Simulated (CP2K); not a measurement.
**ZrCl4 (zirconium tetrachloride): revPBE-D3(BJ)/TZV2P-MOLOPT-PBE-GTH (core potential)**

Aim: the energy change on altering one bond length of ZrCl4 (zirconium tetrachloride) at revPBE-D3(BJ)/TZV2P-MOLOPT-PBE-GTH (core potential), from 2 runs. 

Program for the calculation: CP2K 2026.2.

5 further runs of the same task are left out: 2 that didn't finish, 3 set aside as unsound or not needed.

### Step 1. Starting point

The species is ZrCl4 (5 atoms), meant as a singlet with charge 0. As SMILES, `Cl[Zr](Cl)(Cl)Cl`. The coordinates come from a PBE0-D4/def2-TZVP relaxation.

Bond lengths: Cl1–Zr2 2.316 Å, Zr2–Cl3 2.316 Å, Zr2–Cl4 2.316 Å, Zr2–Cl5 2.316 Å. Angles: Cl1–Zr2–Cl3 109.5°, Cl1–Zr2–Cl4 109.5°, Cl1–Zr2–Cl5 109.5°, Cl3–Zr2–Cl4 109.5°, Cl3–Zr2–Cl5 109.5°, Cl4–Zr2–Cl5 109.5°.

### Step 2. A single-point energy at revPBE-D3(BJ)/TZV2P-MOLOPT-PBE-GTH (core potential)

Input file calc.inp:

```
&GLOBAL
 PROJECT calc
 RUN_TYPE ENERGY
 PRINT_LEVEL MEDIUM
&END GLOBAL

&FORCE_EVAL
 METHOD QUICKSTEP
 &DFT
  BASIS_SET_FILE_NAME BASIS_MOLOPT_UZH
  POTENTIAL_FILE_NAME POTENTIAL_UZH
  CHARGE 0
  MULTIPLICITY 1
  &QS
   METHOD GPW
   EPS_DEFAULT 1.0E-10
  &END QS
  &MGRID
   CUTOFF 400
   REL_CUTOFF 50
   NGRIDS 4
  &END MGRID
  &POISSON
   PERIODIC NONE
   POISSON_SOLVER MULTIPOLE
  &END POISSON
  &SCF
   SCF_GUESS ATOMIC
   EPS_SCF 1.0E-06
   MAX_SCF 50
   &OT ON
    MINIMIZER DIIS
    PRECONDITIONER FULL_ALL
   &END OT
   &OUTER_SCF
    EPS_SCF 1.0E-06
    MAX_SCF 8
   &END OUTER_SCF
  &END SCF
  &XC
   &XC_FUNCTIONAL
    &PBE
     PARAMETRIZATION REVPBE
    &END PBE
   &END XC_FUNCTIONAL
   &VDW_POTENTIAL
    POTENTIAL_TYPE PAIR_POTENTIAL
    &PAIR_POTENTIAL
     TYPE DFTD3(BJ)
     PARAMETER_FILE_NAME dftd3.dat
     REFERENCE_FUNCTIONAL revPBE
     R_CUTOFF 15
    &END PAIR_POTENTIAL
   &END VDW_POTENTIAL
  &END XC
  &PRINT
   &MOMENTS
    PERIODIC F
    REFERENCE COM
    MAX_MOMENT 1
   &END MOMENTS
   &MO_CUBES
    NLUMO 1
    NHOMO -1
    WRITE_CUBE F
   &END MO_CUBES
   &HIRSHFELD OFF
   &END HIRSHFELD
  &END PRINT
 &END DFT
 &SUBSYS
  &CELL
   ABC [angstrom] 10.6 10.7 10.2
   PERIODIC NONE
  &END CELL
  &COORD
   Cl     5.458205     4.788755     6.710535
   Zr     5.568195     5.019555     4.408705
   Cl     7.113575     3.520335     3.555465
   Cl     3.486425     4.589475     3.489465
   Cl     6.214455     7.179665     3.879455
  &END COORD
  &KIND Cl
   BASIS_SET TZV2P-MOLOPT-PBE-GTH-q7
   POTENTIAL GTH-PBE-q7
  &END KIND
  &KIND Zr
   BASIS_SET TZV2P-MOLOPT-PBE-GTH-q12
   POTENTIAL GTH-PBE-q12
  &END KIND
 &END SUBSYS
&END FORCE_EVAL
```

Launch:

```
$ OMP_NUM_THREADS=1 cp2k.psmp -i calc.inp > calc.out 2>&1
```

The program printed:

```text
CP2K| version string:                                       CP2K version 2026.2
[...]
 GLOBAL| Method name                                                        CP2K
[...]
 GLOBAL| Run type                                                         ENERGY
[...]
 DFT| Spin restricted Kohn-Sham (RKS) calculation                            RKS
 DFT| Multiplicity                                                             1
[...]
 DFT| Charge                                                                   0
[...]
 FUNCTIONAL| PBE:
[...]
 QS| Method:                                                                 GPW
[...]
 QS| Density cutoff [a.u.]:                                                200.0
[...]
 QS| Relative density cutoff [a.u.]:                                        25.0
[...]
                             - Atoms:                                          5
[...]
                             - Spherical basis functions:                    158
[...]
 Number of electrons:                                                         40
[...]
     1 OT DIIS     0.15E+00    1.3     0.12021521      -104.3022683407 -1.04E+02
[...]
     9 OT DIIS     0.15E+00    1.5     0.00000035      -106.9464789248 -5.06E-10
  *** SCF run converged in     9 steps ***
[...]
  Overlap energy of the core charge distribution:               0.00000000026591
  Self energy of the core charge distribution:               -219.97696489061690
  Core Hamiltonian energy:                                     49.89595874750032
  Hartree energy:                                              80.79437265753187
  Exchange-correlation energy:                                -17.64366143194806
  Dispersion energy:                                           -0.01618400750944
  Total energy:                                              -106.94647892477630
[...]
                     Mulliken Population Analysis
 #  Atom  Element  Kind  Atomic population                           Net charge
       1     Cl       1          7.371535                             -0.371535
       2     Zr       2         10.508835                              1.491165
       3     Cl       1          7.374304                             -0.374304
       4     Cl       1          7.372867                             -0.372867
       5     Cl       1          7.372459                             -0.372459
 # Total charge                             40.000000                 -0.000000
[...]
  Dipole moment [Debye]
    X= -0.1047569E-01 Y=  0.1324693E-01 Z=  0.2032358E-01  Total=      0.0264248
[...]
 HOMO - LUMO gap [eV] :    4.938658
 ENERGY| Total FORCE_EVAL ( QS ) energy [hartree]           -106.946478924776301
[...]
```

Wall time 87 s (1 thread of Arm Neoverse V2, shared host); peak memory 0.88 GiB.

### Step 3. The distorted shape, same level

Input file calc.inp:

```
&GLOBAL
   PROJECT calc
   RUN_TYPE ENERGY
   PRINT_LEVEL MEDIUM
&END

&FORCE_EVAL
   METHOD Quickstep
   &DFT
      BASIS_SET_FILE_NAME BASIS_MOLOPT_UZH
      POTENTIAL_FILE_NAME POTENTIAL_UZH
      &QS
         METHOD GPW
         EPS_DEFAULT 1.0E-10
      &END
      &MGRID
         CUTOFF 400
         REL_CUTOFF 50
         NGRIDS 4
      &END
      &POISSON
         PERIODIC NONE
         POISSON_SOLVER MULTIPOLE
      &END
      &SCF
         SCF_GUESS ATOMIC
         EPS_SCF 1.0E-06
         MAX_SCF 50
         &OT
            MINIMIZER CG
            PRECONDITIONER FULL_ALL
         &END
         &OUTER_SCF
            EPS_SCF 1.0E-06
            MAX_SCF 5
         &END
      &END
      &XC
         &XC_FUNCTIONAL
            &PBE
               PARAMETRIZATION REVPBE
            &END
         &END
         &VDW_POTENTIAL
            POTENTIAL_TYPE PAIR_POTENTIAL
            &PAIR_POTENTIAL
               TYPE DFTD3(BJ)
               PARAMETER_FILE_NAME dftd3.dat
               REFERENCE_FUNCTIONAL revPBE
               R_CUTOFF 15
            &END
         &END
      &END
      &PRINT
         &MOMENTS
            PERIODIC F
            REFERENCE COM
            MAX_MOMENT 1
         &END
         &MO_CUBES
            NLUMO 1
            NHOMO -1
            WRITE_CUBE F
         &END
         &HIRSHFELD OFF
         &END
      &END
   &END
   &SUBSYS
      &CELL
         ABC 10.9 10.7 10.4
         PERIODIC NONE
      &END
      &COORD
         Cl     0.202322    -0.166283     2.439708
         Zr     0.312312     0.064517     0.137878
         Cl     1.857692    -1.434703    -0.715362
         Cl    -2.081750    -0.430080    -0.919260
         Cl     0.958572     2.224627    -0.391372
      &END
      &TOPOLOGY
         &CENTER_COORDINATES
         &END
      &END
      &KIND Cl
         BASIS_SET TZV2P-MOLOPT-PBE-GTH-q7
         POTENTIAL GTH-PBE-q7
      &END
      &KIND Zr
         BASIS_SET TZV2P-MOLOPT-PBE-GTH-q12
         POTENTIAL GTH-PBE-q12
      &END
   &END
&END
```

Launch:

```
$ OMP_NUM_THREADS=1 cp2k.psmp -i calc.inp > calc.out 2>&1
```

The program printed:

```text
CP2K| version string:                                       CP2K version 2026.2
[...]
 GLOBAL| Method name                                                        CP2K
[...]
 GLOBAL| Run type                                                         ENERGY
[...]
 DFT| Spin restricted Kohn-Sham (RKS) calculation                            RKS
 DFT| Multiplicity                                                             1
[...]
 DFT| Charge                                                                   0
[...]
 FUNCTIONAL| PBE:
[...]
 QS| Method:                                                                 GPW
[...]
 QS| Density cutoff [a.u.]:                                                200.0
[...]
 QS| Relative density cutoff [a.u.]:                                        25.0
[...]
                             - Atoms:                                          5
[...]
                             - Spherical basis functions:                    158
[...]
 Number of electrons:                                                         40
[...]
     1 OT CG       0.15E+00    1.4     0.11306724      -104.2433797531 -1.04E+02
[...]
    37 OT CG       0.66E-01    1.5     0.00000086      -106.9276843288 -1.98E-10
  *** SCF run converged in    37 steps ***
[...]
  Overlap energy of the core charge distribution:               0.00000000019943
  Self energy of the core charge distribution:               -219.97696489061690
  Core Hamiltonian energy:                                     49.67677721640248
  Hartree energy:                                              80.96261797400867
  Exchange-correlation energy:                                -17.57494299690999
  Dispersion energy:                                           -0.01517163191118
  Total energy:                                              -106.92768432882748
[...]
                     Mulliken Population Analysis
 #  Atom  Element  Kind  Atomic population                           Net charge
       1     Cl       1          7.345493                             -0.345493
       2     Zr       2         10.540678                              1.459322
       3     Cl       1          7.348470                             -0.348470
       4     Cl       1          7.418160                             -0.418160
       5     Cl       1          7.347199                             -0.347199
 # Total charge                             40.000000                 -0.000000
[...]
  Dipole moment [Debye]
    X=  0.1777597E+01 Y=  0.3869050E+00 Z=  0.8158600E+00  Total=      1.9937837
[...]
 HOMO - LUMO gap [eV] :    3.714199
 ENERGY| Total FORCE_EVAL ( QS ) energy [hartree]           -106.927684328827482
[...]
```

It took 92 s on 1 thread of Arm Neoverse V2, shared host; peak memory 0.92 GiB.

### Step 4. What came out

Level: revPBE-D3(BJ)/TZV2P-MOLOPT-PBE-GTH (core potential).

| quantity | value |
| --- | --- |
| first shape: total energy | -106.94648 Eh |
| first shape: dipole moment | 0.03 D |
| first shape: HOMO energy | -8.27 eV |
| first shape: LUMO energy | -3.33 eV |
| first shape: HOMO–LUMO gap | 4.94 eV |
| first shape: dispersion energy | -42.49 kJ/mol |
| distorted shape: total energy | -106.92768 Eh |
| distorted shape: dipole moment | 1.99 D |
| distorted shape: HOMO energy | -7.53 eV |
| distorted shape: LUMO energy | -3.81 eV |
| distorted shape: HOMO–LUMO gap | 3.71 eV |
| distorted shape: dispersion energy | -39.83 kJ/mol |
| energy change with the Zr2–Cl4 bond stretched from 2.316 to 2.663 Å | 0.511 eV |

What this shows: With the Zr2–Cl4 bond stretched from 2.316 to 2.663 Å the energy rises by 0.51 eV (11.8 kcal/mol). The first shape isn't relaxed at this level, so the change isn't measured from a minimum.
